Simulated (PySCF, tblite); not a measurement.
# C₄H₈OSeSi₂: geometry, infrared bands and NMR shifts

What infrared bands and NMR shifts should C₄H₈OSeSi₂ (`[SiH3][Se][SiH2]c1ccco1`) show?

The runs use tblite 0.8.0 and PySCF 2.14.0, with density-fitted response routines of our own; the level of theory stands in each step. All values are computed, except where a source is named. Atoms count from 0, in the outputs and in this text.

## Step 1: Starting geometry

16 atoms, charge 0, multiplicity 1; geometry from: force field or distance geometry start.

Bonds of the start (Å): Si0–Se1 2.29, Se1–Si2 2.29, Si2–C3 1.85, C3–C4 1.37, C4–C5 1.39, C5–C6 1.40, C6–O7 1.32, O7–C3 1.29, Si0–H8 1.48, Si0–H9 1.44, Si0–H10 1.48, Si2–H11 1.45, Si2–H12 1.48, C4–H13 1.09, C5–H14 1.08, C6–H15 1.08.

## Step 2: Geometry optimisation with GFN2-xTB

Job settings and geometry (Å):

```
{"job": {"kind": "relax", "xc": "GFN2-xTB", "basis": "xTB"}, "charge": 0, "multiplicity": 1}
Si     3.727800     0.815000     0.151300
Se     1.989000    -0.246100    -0.896700
Si     0.594600    -0.938000     0.788000
C     -1.120600    -0.308500     0.484200
C     -1.913400    -0.732400    -0.543500
C     -3.109400    -0.032800    -0.413200
C     -2.928000     0.764100     0.724000
O     -1.729700     0.558000     1.227000
H      3.117200     1.884900     0.962600
H      4.714500     1.307200    -0.771600
H      4.276400    -0.140600     1.135500
H      0.659500    -2.388400     0.841800
H      1.070100    -0.433100     2.097400
H     -1.698000    -1.442900    -1.339400
H     -3.977900    -0.086800    -1.047700
H     -3.679700     1.429400     1.124000
```

On the command line:

```sh
OMP_NUM_THREADS=1 python probes_run.py task.json out
```

This one command runs all jobs of the session in turn.

The log of the run:

```text
step      E/eV     max force
  0    -635.98674    2.652
  1    -636.15407    0.967
  2    -636.18176    0.560
  3    -636.20002    0.387
  4    -636.21479    0.342
  5    -636.22865    0.332
  6    -636.23566    0.226
  7    -636.24079    0.167
  8    -636.24472    0.185
  9    -636.24830    0.181
 10    -636.25117    0.132
 11    -636.25304    0.104
 12    -636.25438    0.084
 13    -636.25557    0.089
 14    -636.25688    0.110
 15    -636.25846    0.121
 16    -636.26005    0.105
 17    -636.26128    0.079
 18    -636.26210    0.066
 19    -636.26267    0.060
 20    -636.26322    0.068
 21    -636.26390    0.068
 22    -636.26469    0.102
 23    -636.26543    0.102
 24    -636.26591    0.065
 25    -636.26620    0.037
 26    -636.26646    0.049
 27    -636.26687    0.084
 28    -636.26750    0.111
 29    -636.26824    0.104
 30    -636.26885    0.059
 31    -636.26921    0.046
 32    -636.26941    0.036
 33    -636.26951    0.020
 34    -636.26955    0.014
 35    -636.26958    0.014
 36    -636.26962    0.019
 37    -636.26968    0.024
 38    -636.26973    0.022
 39    -636.26977    0.019
 40    -636.26981    0.019
 41    -636.26985    0.022
 42    -636.26993    0.028
 43    -636.27002    0.024
 44    -636.27009    0.028
 45    -636.27015    0.025
 46    -636.27021    0.025
 47    -636.27032    0.036
 48    -636.27048    0.042
 49    -636.27067    0.045
 50    -636.27085    0.040
 51    -636.27099    0.031
 52    -636.27110    0.033
 53    -636.27119    0.026
 54    -636.27127    0.027
 55    -636.27140    0.037
 56    -636.27158    0.044
 57    -636.27181    0.046
 58    -636.27200    0.032
 59    -636.27210    0.022
 60    -636.27217    0.026
 61    -636.27224    0.028
 62    -636.27233    0.032
 63    -636.27243    0.025
 64    -636.27255    0.028
 65    -636.27268    0.032
 66    -636.27282    0.032
 67    -636.27294    0.024
 68    -636.27305    0.024
 69    -636.27316    0.029
 70    -636.27331    0.039
 71    -636.27355    0.056
 72    -636.27383    0.079
 73    -636.27423    0.061
 74    -636.27468    0.052
 75    -636.27536    0.055
 76    -636.27575    0.055
 77    -636.27662    0.072
 78    -636.27740    0.138
 79    -636.27882    0.122
 80    -636.28037    0.102
 81    -636.28255    0.118
 82    -636.28379    0.143
 83    -636.28655    0.193
 84    -636.28155    0.500
 85    -636.29030    0.115
 86    -636.29209    0.080
 87    -636.29575    0.225
 88    -636.29748    0.090
 89    -636.29859    0.072
 90    -636.29943    0.224
 91    -636.30094    0.108
 92    -636.30169    0.083
 93    -636.30266    0.092
 94    -636.30385    0.111
 95    -636.30547    0.129
 96    -636.30814    0.133
 97    -636.31022    0.098
 98    -636.31015    0.180
 99    -636.31169    0.120
100    -636.31229    0.087
101    -636.31304    0.067
102    -636.31333    0.064
103    -636.31374    0.056
104    -636.31429    0.053
105    -636.31468    0.059
106    -636.31522    0.047
107    -636.31560    0.042
108    -636.31573    0.077
109    -636.31609    0.062
110    -636.31632    0.031
111    -636.31656    0.025
112    -636.31681    0.034
113    -636.31703    0.040
114    -636.31729    0.031
115    -636.31752    0.026
116    -636.31766    0.024
117    -636.31776    0.021
118    -636.31786    0.022
119    -636.31794    0.020
120    -636.31799    0.019
121    -636.31804    0.019
122    -636.31809    0.021
123    -636.31815    0.019
124    -636.31821    0.022
125    -636.31826    0.018
126    -636.31829    0.018
127    -636.31832    0.015
128    -636.31834    0.011
129    -636.31837    0.012
130    -636.31842    0.017
131    -636.31848    0.026
132    -636.31856    0.030
133    -636.31867    0.028
134    -636.31882    0.031
135    -636.31901    0.034
136    -636.31923    0.041
137    -636.31947    0.051
138    -636.31976    0.044
139    -636.32007    0.036
140    -636.32035    0.042
141    -636.32066    0.052
142    -636.32108    0.064
143    -636.32159    0.054
144    -636.32203    0.044
145    -636.32225    0.035
146    -636.32236    0.054
147    -636.32260    0.041
148    -636.32277    0.030
149    -636.32307    0.030
150    -636.32329    0.039
151    -636.32353    0.047
152    -636.32378    0.042
153    -636.32433    0.044
154    -636.32481    0.059
155    -636.32550    0.072
156    -636.32604    0.065
157    -636.32650    0.059
158    -636.32691    0.051
159    -636.32744    0.057
160    -636.32799    0.053
161    -636.32898    0.066
162    -636.33014    0.075
163    -636.32924    0.158
164    -636.33198    0.075
165    -636.33272    0.079
166    -636.33371    0.098
167    -636.33438    0.065
168    -636.33462    0.033
169    -636.33494    0.033
170    -636.33509    0.028
171    -636.33526    0.033
172    -636.33536    0.024
173    -636.33541    0.020
174    -636.33546    0.015
175    -636.33550    0.020
176    -636.33553    0.019
177    -636.33556    0.016
178    -636.33562    0.015
179    -636.33568    0.017
180    -636.33577    0.023
181    -636.33583    0.019
182    -636.33587    0.012
183    -636.33589    0.011
184    -636.33591    0.013
185    -636.33593    0.011
186    -636.33596    0.010
187    -636.33598    0.011
188    -636.33600    0.010
```

The steps of the relaxation: (not every step is listed)

```csv
step,energy from step 0 (eV),largest force (eV/Å)
0,0.0000,2.6519
1,-0.1673,0.9672
2,-0.1950,0.5601
3,-0.2133,0.3874
4,-0.2280,0.3424
5,-0.2419,0.3323
6,-0.2489,0.2259
7,-0.2540,0.1674
8,-0.2580,0.1854
25,-0.2795,0.0369
42,-0.2832,0.0281
59,-0.2854,0.0215
76,-0.2890,0.0551
93,-0.3159,0.0922
110,-0.3296,0.0306
127,-0.3316,0.0153
144,-0.3353,0.0437
161,-0.3422,0.0665
178,-0.3489,0.0149
183,-0.3491,0.0110
184,-0.3492,0.0132
185,-0.3492,0.0114
186,-0.3492,0.0099
187,-0.3492,0.0114
188,-0.3493,0.0100
```

Close pairs (by a distance rule), those that changed most:

| bond | before (Å) | after (Å) | change (Å) |
| --- | --- | --- | --- |
| C3–O7 | 1.294 | 1.356 | +0.062 |
| C5–C6 | 1.400 | 1.362 | -0.038 |
| C6–O7 | 1.316 | 1.339 | +0.023 |
| C4–C5 | 1.392 | 1.411 | +0.019 |
| Si0–H10 | 1.477 | 1.459 | -0.018 |
| Si2–H12 | 1.482 | 1.464 | -0.018 |
| Si0–H9 | 1.438 | 1.455 | +0.017 |
| C4–H13 | 1.088 | 1.072 | -0.017 |

The final coordinates are the input of the step that follows.

## Step 3: Harmonic vibrations with GFN2-xTB

Job settings and geometry (Å):

```
{"job": {"kind": "ir", "xc": "GFN2-xTB", "basis": "xTB"}, "charge": 0, "multiplicity": 1}
Si     3.919545     0.308969     0.050979
Se     1.828003     0.132993    -0.843766
Si     0.578235    -0.111713     1.056857
C     -1.192053    -0.124199     0.483533
C     -1.791474     0.041554    -0.736622
C     -3.181368    -0.069429    -0.521116
C     -3.331750    -0.293658     0.814044
O     -2.142545    -0.327860     1.428634
H      4.041875     1.619530     0.680469
H      4.817964     0.153224    -1.082359
H      4.074670    -0.749576     1.043275
H      0.956199    -1.371438     1.699198
H      0.863233     1.015187     1.946995
H     -1.286110     0.218015    -1.665251
H     -3.958572     0.006377    -1.253273
H     -4.203450    -0.439032     1.421959
```

The log of the run:

```text
mode    cm-1     km/mol
  1      17.2      1.68
  2      32.1      1.33
  3      48.2      0.26
  4      57.4      0.73
  5      94.9      0.39
  6     153.3      2.01
  7     198.1      0.13
  8     357.5     59.75
  9     376.6     26.60
 10     458.8     56.18
 11     480.9     16.61
 12     513.8     53.40
 13     530.7     40.18
 14     541.3      0.17
 15     584.4      3.68
 16     621.3      2.14
 17     674.2    616.71
 18     743.7    461.21
 19     750.4    320.19
 20     766.6     22.30
 21     775.2     10.55
 22     784.0    462.12
 23     825.6      7.17
 24     852.6      0.07
 25     859.2      0.91
 26     911.1     10.38
 27    1040.1     40.56
 28    1091.7     11.14
 29    1116.2      9.25
 30    1190.6     59.37
 31    1214.5      7.10
 32    1366.0      5.09
 33    1435.9     34.54
 34    1554.0     17.38
 35    2237.0    244.66
 36    2251.7    121.69
 37    2291.4    339.03
 38    2295.2    190.68
 39    2336.8    209.57
 40    3161.4      6.18
 41    3170.1     18.23
 42    3189.3     17.86
```

Which atoms move in the most intense modes:

```
cm⁻¹  km/mol                                  atoms
 674   616.7           H12 45 %, H11 43 %, Si2 10 %
 744   461.2                      H9 43 %, H10 41 %
 750   320.2             H9 52 %, H8 33 %, H10 10 %
 784   462.1  H11 30 %, H12 30 %, H8 18 %, H10 16 %
2237   244.7                     H12 59 %, H11 36 %
2291   339.0                      H10 75 %, H8 19 %
2295   190.7                      H8 77 %, H10 20 %
2337   209.6                                H9 96 %
```

## Step 4: NMR shieldings: PBE0/pcSseg-1

Settings changed since step 3:

```diff
@@ -1,2 +1,2 @@
-{"job": {"kind": "ir", "xc": "GFN2-xTB", "basis": "xTB"}, "charge": 0, "multiplicity": 1}
+{"job": {"kind": "nmr", "xc": "PBE0", "basis": "pcSseg-1"}, "charge": 0, "multiplicity": 1}
 Si     3.919545     0.308969     0.050979
```

With the program's defaults for keys left out, this is: GIAO PBE0/pcSseg-1 NMR shielding, non-relativistic, gas phase.

The log of the run:

```text
coarse grid: 65832 points
cycle   1  E = -3211.8708961779  dE =  1.775e-01  |g| = 7.664e-01  |ddm| = 3.944e+00
cycle   2  E = -3211.8640323565  dE =  6.864e-03  |g| = 5.933e-01  |ddm| = 8.168e-01
cycle   3  E = -3211.9158804826  dE = -5.185e-02  |g| = 2.026e-01  |ddm| = 5.045e-01
cycle   4  E = -3211.9232541758  dE = -7.374e-03  |g| = 4.022e-02  |ddm| = 1.223e-01
cycle   5  E = -3211.9234432608  dE = -1.891e-04  |g| = 1.439e-02  |ddm| = 3.506e-02
cycle   6  E = -3211.9234879021  dE = -4.464e-05  |g| = 4.684e-03  |ddm| = 1.536e-02
cycle   7  E = -3211.9234927672  dE = -4.865e-06  |g| = 1.128e-03  |ddm| = 4.777e-03
final grid: 135944 points
cycle   8  E = -3211.9235239837  dE =  3.206e-07  |g| = 1.642e-03  |ddm| = 3.139e-03
cycle   9  E = -3211.9235226302  dE =  1.353e-06  |g| = 2.851e-03  |ddm| = 4.050e-03
cycle  10  E = -3211.9235246517  dE = -2.022e-06  |g| = 3.759e-04  |ddm| = 2.611e-03
cycle  11  E = -3211.9235246823  dE = -3.060e-08  |g| = 3.926e-05  |ddm| = 2.888e-04
cycle  12  E = -3211.9235246826  dE = -2.628e-10  |g| = 8.368e-06  |ddm| = 3.011e-05
converged SCF energy = -3211.9235246826

GIAO shielding tensors (ppm)
atom      isotropic    diamagn.    paramagn.     s11        s22        s33       span
  0 Si     411.800     879.390    -467.590    375.510    403.201    456.690     81.180
  1 Se    2474.924    3006.736    -531.811   2290.108   2511.787   2622.877    332.769
  2 Si     394.092     881.441    -487.349    359.377    377.848    445.052     85.675
  3 C       34.887     258.933    -224.046    -31.109     31.545    104.226    135.335
  4 C       55.333     253.342    -198.008    -45.673     53.010    158.663    204.336
  5 C       69.917     257.513    -187.595    -17.666     63.776    163.641    181.307
  6 C       32.110     250.620    -218.510    -46.808     37.385    105.754    152.562
  7 O       16.897     398.157    -381.260   -129.467    -80.912    261.070    390.537
  8 H       26.906      28.210      -1.304     22.249     24.639     33.831     11.582
  9 H       26.995      28.234      -1.240     22.522     24.577     33.885     11.362
 10 H       26.977      28.121      -1.144     22.434     24.939     33.557     11.122
 11 H       26.222      29.818      -3.596     21.238     25.090     32.339     11.101
 12 H       26.248      29.903      -3.656     21.278     25.234     32.231     10.953
 13 H       24.357      33.846      -9.489     20.579     22.725     29.767      9.188
 14 H       24.951      30.767      -5.816     22.771     25.617     26.465      3.694
 15 H       23.806      28.262      -4.456     20.823     24.835     25.759      4.936
```

Run time: 96 s. Hardware: 1 thread of Arm Neoverse N1, shared host; peak memory 1.1 GiB.

Shifts follow as δ = σ(reference) − σ, with reference shieldings (ppm) from runs at the same level and on the same kind of geometry: 1H TMS 31.72, 13C TMS 186.9, 29Si TMS 349.2, 17O H2O 336.1, 77Se Me2Se 1758. The references are single molecules in the gas phase, so shifts against H2O, NH3, PH3, H3PO4 or CFCl3 are not on the usual liquid scales and can be off by tens of ppm. Atoms listed in one row are averaged.

```
      atoms                                          environment  σ (ppm)  δ (ppm)
         C6                  aromatic CH next to the ring oxygen     32.1    154.8
         C3  substituted aromatic carbon next to the ring oxygen     34.9    152.0
         C4                                          aromatic CH     55.3    131.6
         C5                                          aromatic CH     69.9    117.0
        H15   hydrogen on an aromatic CH next to the ring oxygen    23.81     7.91
        H13                           hydrogen on an aromatic CH    24.36     7.36
        H14                           hydrogen on an aromatic CH    24.95     6.77
   H11, H12                hydrogen on a silicon bonded to C, Se    26.23     5.48
H8, H9, H10                   hydrogen on a silicon bonded to Se    26.96     4.76
        Si2                         silicon bonded to C, Se, 2 H    394.1    -44.9
        Si0                            silicon bonded to Se, 3 H    411.8    -62.6
        Se1                              selenium bonded to 2 Si     2475     -717
         O7                                 aromatic ring oxygen     16.9    319.2
```

Charges from the same density, by scheme (e):

| atoms | Mulliken | IAO | Hirshfeld | ESP fit |
| --- | --- | --- | --- | --- |
| Si0 | 0.51 | 0.50 | 0.28 | 0.37 |
| Se1 | -0.64 | -0.35 | -0.14 | -0.30 |
| Si2 | 0.71 | 0.66 | 0.29 | -0.10 |
| C3 | -0.08 | -0.14 | -0.05 | 0.28 |
| C4 | -0.12 | -0.19 | -0.08 | -0.31 |
| C5 | -0.16 | -0.22 | -0.09 | -0.23 |
| C6 | 0.17 | 0.01 | 0.01 | -0.12 |
| O7 | -0.37 | -0.22 | -0.06 | -0.12 |

Mayer bond orders: Si0–Se1 0.93, Se1–Si2 0.93, Si2–C3 0.91, C3–C4 1.55, C4–C5 1.28, C5–C6 1.58, C6–O7 1.10, O7–C3 1.01.

Ring of atoms C3, C4, C5, C6, O7: NICS(0) -11.8, NICS(1) -10.8, NICS(1)zz -27.5 ppm (means of both faces).

The fields below are evaluated on a grid from the run's orbitals.

Frontier orbitals at PBE0/pcSseg-1, with the share of their density that lies nearest to each atom:

```csv
orbital,energy (eV),lies on
HOMO,-6.84,"Se1 47 %; C3, C6 about 14 % each"
LUMO,-0.38,"C3, C6 about 18 % each; O7 13 %; C4 12 %"
```

ELF in a plane through or near 12 of the atoms.

Ten even steps from '0' (0.00) to '9' (1.00):
```
0000000000000000000000000000
0000000000000000000000000000
0000000000000000000000000000
0000000000000000000000000000
0000000000011100032000000000
0000012100034300376007810000
0000168700144210488279980000
0000289820112243455599990000
0000289830217677587229950000
0000241133551194341434200000
0001417666478355873673000000
0016972183526204718346300000
0049997372535204528399920000
0059998343437209975599940000
0018994027887119991189910000
0002870015775009980026300000
0000000002332004720000000000
0000000000000000000000000000
0000000000000000000000000000
0000000000000000000000000000
```
The map spans 14.8 Å across and 9.1 Å up, centred on the molecule. Atoms in the plane (x, y in Å): Si0 (-3.9, -0.3), Se1 (-1.8, -1.1), Si2 (-0.6, 0.8), C3 (1.2, 0.2), C4 (1.8, -1.0), C5 (3.2, -0.8), C6 (3.3, 0.6), O7 (2.1, 1.2), H9 (-4.8, -1.4), H13 (1.3, -2.0), H14 (4.0, -1.5), H15 (4.2, 1.2).

log10 of the density (e/Å³) in the same plane.

Ten even steps from '0' (-4.0) to '9' (2.5):
```
0000000000000000000000000000
0000000000000000000000000000
0000000000111110000000000000
0000000001222221122111100000
0000111112233322333322210000
0001122222344433455433320000
0011234433455544566555431000
0012345443456655577666531000
0012355544458856666666531000
0023456554556667865665421000
0123458755665556665665321000
0123557656765445666765421000
0124565556975445676666431000
0124565456765445665566431000
0123444345554335554444320000
0012333234444334443333210000
0011222223333223332122100000
0000111112222111211000000000
0000000000100000000000000000
0000000000000000000000000000
```
The map spans 14.8 Å across and 9.1 Å up, centred on the molecule. Atoms in the plane (x, y in Å): Si0 (-3.9, -0.3), Se1 (-1.8, -1.1), Si2 (-0.6, 0.8), C3 (1.2, 0.2), C4 (1.8, -1.0), C5 (3.2, -0.8), C6 (3.3, 0.6), O7 (2.1, 1.2), H9 (-4.8, -1.4), H13 (1.3, -2.0), H14 (4.0, -1.5), H15 (4.2, 1.2).

On the surface of density 0.002 e/bohr³ the electrostatic potential runs from -0.84 V near Se1 to 1.30 V near H10.

## Step 5: What came out

| quantity | value |
| --- | --- |
| strongest single infrared mode (GFN2-xTB) | 674 cm⁻¹, 617 km/mol |
| zero-point energy (GFN2-xTB) | 62.8 kcal/mol |
| 13C shifts against TMS (PBE0/pcSseg-1) | 154.8, 152.0, 131.6, 117.0 ppm |
| 1H shifts against TMS (PBE0/pcSseg-1, means over atoms taken as alike) | 7.91, 7.36, 6.77, 5.48, 4.76 ppm |
| 29Si shifts against TMS (PBE0/pcSseg-1) | -44.9, -62.6 ppm |
| 77Se shifts against Me2Se (PBE0/pcSseg-1) | -717 ppm |
| 17O shifts against H2O (PBE0/pcSseg-1) | 319.2 ppm |
| surface potential, least and greatest | -0.84 V and 1.30 V |

Over 188 steps the energy fell by 0.349 eV; of the close pairs, C3–O7 changed most, 1.294 to 1.356 Å. All 42 modes are real, so the xTB geometry is a minimum. The strongest single mode, at 674 cm⁻¹, moves mainly H12 and H11. GFN2-xTB is a fitted tight-binding method: band positions and strengths are rough. Its intensities can rank the bands wrongly. At PBE0/pcSseg-1: Shielding is most anisotropic at O7 (span 391 ppm, paramagnetic term -381 ppm). NICS(1)zz of -28 ppm above the planar ring from C3 marks a diatropic (aromatic) ring current. At PBE0/pcSseg-1, counted by nearest atom on the grid, the HOMO lies on Se1 47 %; C3, C6 about 14 % each, the LUMO on C3, C6 about 18 % each; O7 13 %. Spin-orbit coupling is left out, which matters for shieldings and couplings at and beside the heavy atoms.
